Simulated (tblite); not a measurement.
# AlHSeF2 (SMILES [F][Al]([F])[SeH]): GFN2-xTB

What is the vertical ionisation energy of AlHSeF2 at GFN2-xTB? 

Program for the calculation: tblite 0.8.0.

12 further runs of the same task are left out: 12 set aside as unsound or not needed.

### Step 1. Starting point

AlHSeF2: 5 atoms, total charge 0, spin state singlet. As SMILES, `[F][Al]([F])[SeH]`. The coordinates come from a PBE0-D4/def2-TZVP relaxation.

Bond lengths: F1–Al2 1.637 Å, Al2–F3 1.638 Å, Al2–Se4 2.285 Å, Se4–H5 1.470 Å. Angles: F1–Al2–F3 119.2°, F1–Al2–Se4 119.5°, F3–Al2–Se4 121.3°, Al2–Se4–H5 89.9°.

### Step 2. Energy and gradient at GFN2-xTB

Contents of job.py:

```python
import json
import numpy as np
from tblite.interface import Calculator

symbols = ["F", "Al", "F", "Se", "H"]
numbers = np.array([9, 13, 9, 34, 1])
positions = np.array([  # bohr
    [1.549575, -0.673120, 3.804964],
    [0.768552, -0.531391, 0.815984],
    [2.322851, -2.252554, -1.233235],
    [-2.461368, 2.057156, -0.415362],
    [-2.085502, 1.260636, -3.050585],
])

tb = Calculator("GFN2-xTB", numbers, positions, charge=0, uhf=0)
tb.set("accuracy", 0.1)
tb.add("spin-polarization", 1.0)
wfn = tb.singlepoint()

print(f"Energy: {wfn.get('energy'):.8f} Eh")
eps = np.atleast_2d(wfn.get("orbital-energies")) * 27.211386
occ = np.atleast_2d(wfn.get("orbital-occupations"))
filled = occ.sum(axis=0) if eps.shape[0] == 1 else occ[0]
homo = np.nonzero(filled > 0.5)[0].max()
print(f"HOMO {eps[0, homo]:.4f} eV")
if homo + 1 < eps.shape[1]:
    print(f"LUMO {eps[0, homo + 1]:.4f} eV, gap {eps[0, homo + 1] - eps[0, homo]:.4f} eV")
mu = wfn.get("dipole") * 2.541746
print(f"|mu|: {np.linalg.norm(mu):.4f} D, components " + " ".join(f"{c:.4f}" for c in mu))
q = wfn.get("charges")
g = wfn.get("gradient")
print("atom     charge      dE/dx        dE/dy        dE/dz   (Eh/bohr)")
for i, s in enumerate(symbols):
    print(f"{s:<2}{i + 1:<3} {q[i]:9.4f} {g[i, 0]:12.7f} {g[i, 1]:12.7f} {g[i, 2]:12.7f}")
print(f"gradient norm {np.linalg.norm(g):.6f} Eh/bohr")
out = {k: np.asarray(wfn.get(k)).tolist() for k in ("energy", "gradient", "charges", "dipole", "orbital-energies", "orbital-occupations")}
out.update(symbols=symbols, positions=(positions * 0.529177210903).tolist())
json.dump(out, open("results.json", "w"))
```

The run is started by

```console
$ python job.py
```

The log of the run:

```text
------------------------------------------------------------
  cycle        total energy    energy error   density error
------------------------------------------------------------
      1     -14.18640637764  -1.4231054E+01   3.4651441E-01
      2     -14.40433811583  -2.1793174E-01   2.9451575E-01
      3     -14.41715731012  -1.2819194E-02   1.7483414E-01
      4     -14.41734514069  -1.8783056E-04   5.9960280E-02
      5     -14.42065928279  -3.3141421E-03   5.1767144E-02
      6     -14.42265473206  -1.9954493E-03   7.2576026E-03
      7     -14.42245825104   1.9648102E-04   1.3783964E-02
      8     -14.42277912744  -3.2087641E-04   2.5423483E-03
      9     -14.42278487320  -5.7457524E-06   1.3172961E-03
     10     -14.42278723181  -2.3586175E-06   1.5363109E-04
     11     -14.42278726482  -3.3003108E-08   5.1856715E-05
     12     -14.42278725969   5.1248907E-09   6.3401777E-05
     13     -14.42278726434  -4.6476494E-09   2.0517439E-05
     14     -14.42278726512  -7.7729645E-10   4.7925628E-06
     15     -14.42278726515  -3.0132341E-11   1.2619120E-06
------------------------------------------------------------

 total:                                   0.006 sec
Energy: -14.42278727 Eh
HOMO -11.2419 eV
LUMO -7.8354 eV, gap 3.4065 eV
|mu|: 1.4903 D, components -0.7165 0.4012 -1.2436
atom     charge      dE/dx        dE/dy        dE/dz   (Eh/bohr)
F 1     -0.2508   -0.0026541    0.0016228   -0.0038226
Al2      0.4943    0.0066631   -0.0058460   -0.0002930
F 3     -0.2527   -0.0026665    0.0028099    0.0027415
Se4     -0.1446   -0.0030498    0.0039132    0.0070990
H 5      0.1538    0.0017073   -0.0025000   -0.0057249
gradient norm 0.015570 Eh/bohr
```

Run time: 0.16 s. Hardware: 1 thread of Intel Xeon at 2.70GHz, shared host.

### Step 3. The doublet cation

Contents of run.py:

```python
"""GFN2-xTB energy and gradient with ASE"""
import json
import numpy as np
from ase import Atoms
from tblite.ase import TBLite
from ase.units import Debye

atoms = Atoms(
    symbols=["F", "Al", "F", "Se", "H"],
    positions=[
        [0.820000, -0.356200, 2.013500],
        [0.406700, -0.281200, 0.431800],
        [1.229200, -1.192000, -0.652600],
        [-1.302500, 1.088600, -0.219800],
        [-1.103600, 0.667100, -1.614300],
    ],
)
start = atoms.get_positions()

atoms.calc = TBLite(
    method="GFN2-xTB",
    charge=1,
    multiplicity=2,
    accuracy=0.1,
    spin_polarization=1.0,
)
print(f"Energy: {atoms.get_potential_energy():.6f} eV")
print(f"Dipole: {np.linalg.norm(atoms.get_dipole_moment()) / Debye:.4f} D")
print("Charges:", np.round(atoms.get_charges(), 4))
print("Forces (eV/angstrom):")
for a, F in zip(atoms, atoms.get_forces()):
    print(f"{a.symbol:<2} {F[0]:11.6f} {F[1]:11.6f} {F[2]:11.6f}")
json.dump(dict(energy=atoms.get_potential_energy(), forces=atoms.get_forces().tolist(), dipole=atoms.get_dipole_moment().tolist(), charges=atoms.get_charges().tolist(),
               symbols=atoms.get_chemical_symbols(), start=start.tolist(), final=atoms.positions.tolist()), open("results.json", "w"))
```

The run is started by

```console
$ python run.py
```

The log of the run:

```text
------------------------------------------------------------
  cycle        total energy    energy error   density error
------------------------------------------------------------
      1     -13.68432742240  -1.3728975E+01   4.6126994E-01
      2     -13.87307511769  -1.8874770E-01   3.5693685E-01
      3     -13.88522048052  -1.2145363E-02   2.0045349E-01
      4     -13.88625780102  -1.0373205E-03   7.1089854E-02
      5     -13.88815977959  -1.9019786E-03   4.5249125E-02
      6     -13.88842270943  -2.6292984E-04   1.4083156E-02
      7     -13.88839455024   2.8159195E-05   1.0550003E-02
      8     -13.88846580731  -7.1257071E-05   1.6009664E-03
      9     -13.88846227875   3.5285576E-06   2.5209616E-03
     10     -13.88846684016  -4.5614073E-06   2.2733752E-04
     11     -13.88846688358  -4.3415461E-08   8.0219816E-05
     12     -13.88846688483  -1.2505428E-09   4.0227019E-05
     13     -13.88846688526  -4.3400661E-10   2.6804155E-05
     14     -13.88846688569  -4.2628834E-10   6.3175917E-06
     15     -13.88846688576  -7.3951512E-11   4.4129999E-06
     16     -13.88846688577  -4.4977355E-12   1.1939933E-06
------------------------------------------------------------

 total:                                   0.006 sec
Energy: -377.924434 eV
Dipole: 6.9938 D
Charges: [-0.1725  0.5408 -0.1789  0.6021  0.2085]
Forces (eV/angstrom):
F    -0.265455    0.158688   -0.402297
Al    1.549269   -1.200958    0.818548
F    -0.415755    0.373008    0.062376
Se   -0.801017    0.622577   -0.413194
H    -0.067042    0.046684   -0.065434
```

It took 0.2 s on 1 thread of Intel Xeon at 2.70GHz, shared host.

### Step 4. What came out

At GFN2-xTB:

| quantity | value |
| --- | --- |
| singlet AlHSeF2: total energy | -14.42279 Eh |
| singlet AlHSeF2: dipole moment | 1.49 D |
| singlet AlHSeF2: HOMO energy | -11.24 eV |
| singlet AlHSeF2: LUMO energy | -7.84 eV |
| singlet AlHSeF2: HOMO–LUMO gap | 3.41 eV |
| singlet AlHSeF2: largest force on an atom | 0.456 eV/Å |
| doublet cation: total energy | -13.88847 Eh |
| doublet cation: largest force on an atom | 2.124 eV/Å |
| vertical ionisation energy (to the doublet cation) | 14.540 eV |

The vertical ionisation energy comes to 14.54 eV (1403 kJ/mol). The largest force (singlet AlHSeF2) is 0.46 eV/Å: the shape isn't a stationary point for this species at this level. No empirical shift is applied, and without it xTB methods put this difference several eV too high. Mulliken charges (singlet AlHSeF2) run from -0.25 on F3 to +0.49 on Al2. Mulliken charges (doublet cation) run from -0.18 on F3 to +0.60 on Se4.
